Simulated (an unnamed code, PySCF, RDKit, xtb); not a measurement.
# CH2Ge2: from the formula to a structure, part 2 of 2

Given the formula CH2Ge2 and nothing else, which arrangement of the atoms is the most stable in the gas at 298.15 K, and what are its properties?

xtb, the unnamed code and PySCF; isolated molecules. The steps go on from the part before.

**13. Frequencies after a tight-binding relaxation (GFN2-xTB)**

Input file start.xyz:

```xyz
5
c549
C     -0.967561    -0.626277     0.676682
Ge    -1.354940     0.095253    -1.010566
Ge     0.888060    -0.441185     0.476970
H      0.439674     0.242672    -1.131878
H     -1.594402    -1.013344     1.482281
```

Run with:

```bash
$ xtb start.xyz --gfn 2 --ohess tight
```

The program printed (excerpt; [...] marks lines left out):

```text
* xtb version 6.7.1
[...]
          :  # basis functions                  26          :
[...]
          :  # electrons                        14          :
[...]
          :  Hamiltonian                  GFN2-xTB          :
[...]
          :  net charge                          0          :
          :  unpaired electrons                  0          :
[...]
   *** convergence criteria satisfied after 13 iterations ***
[...]
   *** GEOMETRY OPTIMIZATION CONVERGED AFTER 5 ITERATIONS ***
[...]
   *** convergence criteria satisfied after 3 iterations ***
[...]
         ::                     SUMMARY                     ::
         :::::::::::::::::::::::::::::::::::::::::::::::::::::
         :: total energy              -6.966410936496 Eh    ::
         :: gradient norm              0.000121456555 Eh/a0 ::
         :: HOMO-LUMO gap              2.712761093777 eV    ::
         ::.................................................::
         :: SCC energy                -7.013792312307 Eh    ::
         :: -> isotropic ES           -0.009467777588 Eh    ::
         :: -> anisotropic ES          0.001612225213 Eh    ::
         :: -> anisotropic XC          0.000925976397 Eh    ::
         :: -> dispersion             -0.003651057367 Eh    ::
         :: repulsion energy           0.047381375812 Eh    ::
         :: add. restraining           0.000000000000 Eh    ::
         :: total charge              -0.000000000000 e     ::
         :::::::::::::::::::::::::::::::::::::::::::::::::::::
[...]
         7        2.0000           -0.3408927              -9.2762 (HOMO)
         8                         -0.2412004              -6.5634 (LUMO)
[...]
     #   Z          covCN         q      C6AA      α(0)
     1   6          2.723    -0.247    34.661     9.638
     2  32          2.018     0.194   250.631    33.016
     3  32          2.018     0.194   250.631    33.016
     4   1          0.900    -0.159     8.159     4.469
     5   1          0.926     0.018     2.769     2.602
[...]
          | TOTAL ENERGY               -6.966410936469 Eh   |
          | TOTAL ENTHALPY             -6.942423920914 Eh   |
          | TOTAL FREE ENERGY          -6.976120962777 Eh   |
          | GRADIENT NORM               0.000121531252 Eh/α |
[...]
```

**14. Electronic excitations (TD-B3LYP/def2-SVPD)**

An in-house driver calls PySCF's response routines at TD-B3LYP/def2-SVPD; it has no typed input.

The program printed:

```text
coarse grid: 24960 points
cycle   1  E = -4192.7185218928  dE = -1.064e+00  |g| = 7.034e-01  |ddm| = 2.622e+00
cycle   2  E = -4192.3618075575  dE =  3.567e-01  |g| = 1.223e+00  |ddm| = 1.815e+00
cycle   3  E = -4192.7978019686  dE = -4.360e-01  |g| = 2.468e-01  |ddm| = 1.425e+00
cycle   4  E = -4192.8166291228  dE = -1.883e-02  |g| = 3.085e-02  |ddm| = 2.654e-01
cycle   5  E = -4192.8167276740  dE = -9.855e-05  |g| = 6.800e-03  |ddm| = 4.454e-02
cycle   6  E = -4192.8167497292  dE = -2.206e-05  |g| = 1.586e-03  |ddm| = 1.420e-02
cycle   7  E = -4192.8167506963  dE = -9.671e-07  |g| = 4.794e-04  |ddm| = 2.997e-03
final grid: 48032 points
cycle   8  E = -4192.8167121131  dE =  1.844e-07  |g| = 9.277e-04  |ddm| = 1.941e-03
cycle   9  E = -4192.8167108953  dE =  1.218e-06  |g| = 2.178e-03  |ddm| = 3.172e-03
cycle  10  E = -4192.8167123821  dE = -1.487e-06  |g| = 1.607e-04  |ddm| = 2.164e-03
cycle  11  E = -4192.8167123899  dE = -7.724e-09  |g| = 9.815e-06  |ddm| = 2.241e-04
cycle  12  E = -4192.8167123899  dE = -2.365e-11  |g| = 2.191e-06  |ddm| = 1.261e-05
converged SCF energy = -4192.8167123899

Static polarisability (au): isotropic 80.449, principal 56.644 70.978 113.724

Singlet excitations
state   eV       nm        f      main configurations
  1   3.3180    373.7   0.01516   H->L 0.99
  2   4.0000    310.0   0.00000   H->L+1 0.86, H-2->L 0.13
  3   4.1149    301.3   0.02894   H-1->L 0.88, H-2->L+2 0.10
  4   4.3904    282.4   0.00020   H->L+2 0.91, H-1->L+1 0.08
  5   4.4807    276.7   0.00000   H-2->L 0.85, H->L+1 0.13
  6   4.6294    267.8   0.00000   H-1->L+2 0.99
  7   5.1256    241.9   0.02183   H-2->L+1 0.99
  8   5.4215    228.7   0.03931   H-1->L+1 0.81

Triplet excitations (Tamm-Dancoff, eV): 2.7883 3.1142 3.2954
```

The roots found:

```tsv
excited state	energy (eV)	strength
1	3.318	0.0152
2	4.000	0.0000
3	4.115	0.0289
4	4.390	0.0002
5	4.481	0.0000
6	4.629	0.0000
7	5.126	0.0218
8	5.421	0.0393
```

**15. NMR shieldings (GIAO PBE0/pcSseg-1)**

An in-house driver calls PySCF's response routines at GIAO PBE0/pcSseg-1; it has no typed input.

The program printed:

```text
coarse grid: 24960 points
cycle   1  E = -4192.1281631428  dE = -1.212e+00  |g| = 1.198e+00  |ddm| = 2.497e+00
cycle   2  E = -4191.8618462361  dE =  2.663e-01  |g| = 1.422e+00  |ddm| = 1.636e+00
cycle   3  E = -4192.1871985734  dE = -3.254e-01  |g| = 4.584e-01  |ddm| = 1.448e+00
cycle   4  E = -4192.2510990799  dE = -6.390e-02  |g| = 7.644e-02  |ddm| = 4.597e-01
cycle   5  E = -4192.2517917071  dE = -6.926e-04  |g| = 1.060e-02  |ddm| = 4.978e-02
cycle   6  E = -4192.2518107449  dE = -1.904e-05  |g| = 3.028e-03  |ddm| = 1.301e-02
cycle   7  E = -4192.2518145913  dE = -3.846e-06  |g| = 4.053e-04  |ddm| = 4.886e-03
final grid: 48032 points
cycle   8  E = -4192.2517979988  dE =  8.332e-08  |g| = 7.269e-04  |ddm| = 1.329e-03
cycle   9  E = -4192.2517974206  dE =  5.782e-07  |g| = 1.570e-03  |ddm| = 2.084e-03
cycle  10  E = -4192.2517981532  dE = -7.326e-07  |g| = 7.918e-05  |ddm| = 1.452e-03
cycle  11  E = -4192.2517981546  dE = -1.390e-09  |g| = 8.379e-06  |ddm| = 7.726e-05
cycle  12  E = -4192.2517981546  dE = -5.366e-11  |g| = 3.720e-06  |ddm| = 1.933e-05
converged SCF energy = -4192.2517981546

GIAO shielding tensors (ppm)
atom      isotropic    diamagn.    paramagn.     s11        s22        s33       span
  0 C      -58.971     263.994    -322.965   -268.048    -96.137    187.273    455.321
  1 Ge    1008.055    2755.981   -1747.926   -601.949   1232.456   2393.658   2995.607
  2 Ge    1008.055    2756.078   -1748.023   -601.939   1232.457   2393.647   2995.586
  3 H       23.226      27.568      -4.341     19.264     25.093     25.322      6.058
  4 H       17.654      30.948     -13.293      6.061     21.743     25.159     19.099
```

Isotropic shieldings (absolute, not shifts):

```tsv
atoms	shielding (ppm)
C1	-59.0
Ge2	1008.1
Ge3	1008.1
H4	23.23
H5	17.65
```

**16. The cation at the same geometry (PBE0/def2-TZVPD)**

Input file input.yaml:

```yaml
crystal:
  periodic: [false, false, false]
  atoms:
    - {symbol: C, position_ang: [-0.967561, -0.626277, 0.676682]}
    - {symbol: Ge, position_ang: [-1.354940, 0.095253, -1.010566]}
    - {symbol: Ge, position_ang: [0.888060, -0.441185, 0.476970]}
    - {symbol: H, position_ang: [0.439674, 0.242672, -1.131878]}
    - {symbol: H, position_ang: [-1.594402, -1.013344, 1.482281]}
basis:
  gaussian: {orbitals: def2-TZVPD}
total_charge: 1
magnetization: {spin_polarized: true, initial_magnetization: 1}
hamiltonian: {xc: pbe0}
```

Run with:

```bash
$ dft run input.yaml --threads 2 --pin off --max-ram 4350MiB --events-out events.jsonl --progress --plain --runs-dir runs
```

The program printed:

```text
Warning: RAYON_NUM_THREADS=2 ignored (pool sized by the plan → 2); use --threads N
Functional definition: PBE0
  name "PBE0"
  parameter a = 0.25
  parameter kappa = 0.804
  parameter beta = 0.06672455060314922
  exchange = (1 - a)*pbe_x(kappa = kappa, mu = beta*pi^2/3) + a*exact_x
  correlation = pbe_c(beta = beta)
1128 factors; their error is unknown
mean field evaluation 1: about -114055.9701 eV, gradient 6.9e1 eV
mean field evaluation 2: about -113951.1028 eV, gradient 1.0e2 eV
mean field evaluation 4: about -114078.6720 eV, gradient 1.1e1 eV
mean field evaluation 8: about -114079.4773 eV, gradient 1.3e-1 eV
mean field evaluation 16: about -114079.9365 eV, gradient 9.3e-3 eV
mean field evaluation 32: about -114080.5496 eV, gradient 3.4e0 eV
mean field -114080.80201533 eV, -4192.3921473184 hartree, gradient 1.4e-5 eV, S^2 0.761350; 4 other end points of the search recorded, 0 dependent functions left out
reference -114080.80204077 eV, -4192.3921482534 hartree; 36, 35 occupied and 127, 128 virtual orbitals, 1128 factors
Total energy: -114080.80204077 eV, -4192.3921482534 hartree
```

Run time: 26 s. Hardware: 2 threads of Arm Neoverse V1, shared host; peak memory 0.86 GiB.

Difference from the parent: 8.72 eV.

**17. The anion at the same geometry (PBE0/def2-TZVPD)**

Edit input.yaml of step 16 so:

```diff
@@ -9,5 +9,11 @@
 basis:
-  gaussian: {orbitals: def2-TZVPD}
-total_charge: 1
-magnetization: {spin_polarized: true, initial_magnetization: 1}
-hamiltonian: {xc: pbe0}
+  gaussian:
+    orbitals: def2-TZVPD
+total_charge: -1
+magnetization:
+  spin_polarized: true
+  initial_magnetization: 1
+hamiltonian:
+  xc: {name: PBE0}
+scf:
+  lower_state_search: off
```

Run with:

```bash
$ dft run input.yaml --threads 2 --pin off --max-ram 4350MiB --events-out events.jsonl --progress --plain --runs-dir runs
```

The program printed (excerpt; [...] marks lines left out):

```text
Warning: RAYON_NUM_THREADS=2 ignored (pool sized by the plan → 2); use --threads N
Functional definition: PBE0
  name "PBE0"
[...]
1128 factors; their error is unknown
[...]
mean field -114089.98607328 eV, -4192.7296552231 hartree, gradient 2.8e-6 eV, S^2 0.799578; 0 other end points of the search recorded, 0 dependent functions left out
reference -114089.98610118 eV, -4192.7296562483 hartree; 37, 36 occupied and 126, 127 virtual orbitals, 1128 factors
Total energy: -114089.98610118 eV, -4192.7296562483 hartree
Checks for a lower state left out: stability, starts, cluster_reference, orbital_swaps, neighbouring_geometries, increment
```

Wall time 5.4 s (2 threads of Arm Neoverse V1, shared host); peak memory 0.51 GiB.

Parent less the species with the added electron: 0.46 eV.

**18. The triplet at the same geometry (PBE0/def2-TZVPD)**

Input file input.yaml:

```yaml
crystal:
  periodic: [false, false, false]
  atoms:
    - symbol: C
      position_ang: [-0.967561, -0.626277, 0.676682]
    - symbol: Ge
      position_ang: [-1.354940, 0.095253, -1.010566]
    - symbol: Ge
      position_ang: [0.888060, -0.441185, 0.476970]
    - symbol: H
      position_ang: [0.439674, 0.242672, -1.131878]
    - symbol: H
      position_ang: [-1.594402, -1.013344, 1.482281]
basis:
  gaussian: {orbitals: def2-TZVPD}
magnetization: {spin_polarized: true, initial_magnetization: 2}
total_charge: 0
hamiltonian: {xc: pbe0}
```

Run with:

```bash
$ dft run input.yaml --threads 2 --pin off --max-ram 4350MiB --events-out events.jsonl --progress --plain --runs-dir runs
```

The program printed:

```text
Warning: RAYON_NUM_THREADS=2 ignored (pool sized by the plan → 2); use --threads N
Functional definition: PBE0
  name "PBE0"
  parameter a = 0.25
  parameter kappa = 0.804
  parameter beta = 0.06672455060314922
  exchange = (1 - a)*pbe_x(kappa = kappa, mu = beta*pi^2/3) + a*exact_x
  correlation = pbe_c(beta = beta)
1128 factors; their error is unknown
mean field evaluation 1: about -114071.2255 eV, gradient 5.3e1 eV
mean field evaluation 2: about -114023.5416 eV, gradient 8.7e1 eV
mean field evaluation 4: about -114079.6409 eV, gradient 2.7e1 eV
mean field evaluation 8: about -114086.2483 eV, gradient 1.7e0 eV
mean field evaluation 16: about -114086.7728 eV, gradient 1.3e-1 eV
mean field evaluation 32: about -114086.7774 eV, gradient 2.6e-4 eV
mean field -114086.77743649 eV, -4192.6117399957 hartree, gradient 9.4e-6 eV, S^2 2.046968; 6 other end points of the search recorded, 0 dependent functions left out
reference -114086.77746423 eV, -4192.6117410154 hartree; 37, 35 occupied and 126, 128 virtual orbitals, 1128 factors
Total energy: -114086.77746423 eV, -4192.6117410154 hartree
```

It took 28 s on 2 threads of Arm Neoverse V1, shared host; peak memory 0.88 GiB.

It lies 2.75 eV above the singlet.

**19. Stability of the closed-shell solution (PBE0/def2-SVP)**

Input file calc.py:

```python
from pyscf import gto, dft

mol = gto.M(
    atom=[
    ('C', (-0.967561, -0.626277, 0.676682)),
    ('Ge', (-1.354940, 0.095253, -1.010566)),
    ('Ge', (0.888060, -0.441185, 0.476970)),
    ('H', (0.439674, 0.242672, -1.131878)),
    ('H', (-1.594402, -1.013344, 1.482281)),
],
    max_memory=3100,
    basis='def2-svp',
    verbose=3,
    spin=0,
)

mf = dft.RKS(mol)
mf.xc = 'pbe0'
mf = mf.density_fit(auxbasis='def2-universal-jkfit')
mf.grids.level = 3
mf.max_cycle = 100
mf.kernel()
if not mf.converged:
    mf = mf.newton().run(mf.mo_coeff, mf.mo_occ)

e_tot = mf.e_tot
print('E(%s) = %.9f' % ('PBE0', e_tot))
mo_i, mo_e, stable_i, stable_e = mf.stability(internal=True, external=True, return_status=True)
print('stable: internal', stable_i, 'external', stable_e)
```

Run with:

```bash
$ OMP_NUM_THREADS=2 python calc.py
```

The program printed:

```text
converged SCF energy = -4192.1472103275
E(PBE0) = -4192.147210327
<class 'pyscf.df.df_jk.DFRKS'> wavefunction is stable in the internal stability analysis
<class 'pyscf.df.df_jk.DFRKS'> wavefunction is stable in the real -> complex stability analysis
<class 'pyscf.df.df_jk.DFRKS'> wavefunction is stable in the RHF/RKS -> UHF/UKS stability analysis
stable: internal True external True
```

**20. Outcome**

This closing draws on all 2 parts.

```
                                                        quantity                                                                    value
                                          lowest structure found                                           hydrogen-bridged, singlet, C2v
                                                   next finalist                    [CH]1[Ge][GeH]1 ‡, singlet, 17.8 kcal/mol higher in G
                       share at equilibrium, among the finalists                                                                  100.0 %
                                                          funnel  30 starts, 12 minima at GFN2-xTB, 7 screening runs, 3 relaxed, 2 ranked
harmonic wavenumbers, lowest and highest (B3LYP-D3(BJ)/def2-SVP)                                                        259 and 3230 cm⁻¹
                             rotational constants, same geometry                                            0.6754, 0.06164, 0.05648 cm⁻¹
                                 dipole moment (PBE0/def2-TZVPD)                                                                   0.31 D
                                   HOMO energy (PBE0/def2-TZVPD)                                                                 -6.78 eV
                                   LUMO energy (PBE0/def2-TZVPD)                                                                 -2.11 eV
                                 HOMO–LUMO gap (PBE0/def2-TZVPD)                                                                  4.67 eV
                          lowest excitation (TD-B3LYP/def2-SVPD)                                                      3.32 eV (f = 0.015)
                    strongest of the states computed, same level                                                      5.42 eV (f = 0.039)
             lowest triplet excitation, same level, Tamm-Dancoff                                                                  2.79 eV
                                      vertical ionisation energy                                                                  8.72 eV
                                      vertical electron affinity                                                                  0.46 eV
                                   vertical triplet less singlet                                                                 +2.75 eV
```

What this shows: The lowest structure found is a hydrogen-bridged structure, in which H4 bridges Ge2 and Ge3 (1.805 and 1.805 Å). The margin of 17.8 kcal/mol over the next finalist is beyond the usual error of the last level; it says nothing of structures that weren't ranked. GFN2-xTB, HF/STO-3G, r2SCAN-D4/def2-SVP, B3LYP-D3(BJ)/def2-SVP, HF/def2-TZVPP and MP2/def2-TZVPP already put its bonding pattern lowest among the structures in one piece. Lowest found is not proven lowest: the search is finite, and each finalist counts with one conformer. The lowest isomer need not be the one that is made and kept in a bottle, which depends on barriers.

‡ marks the bonded skeleton alone, with all bonds drawn single: no Lewis structure was assigned that passes a check against the bond lengths.
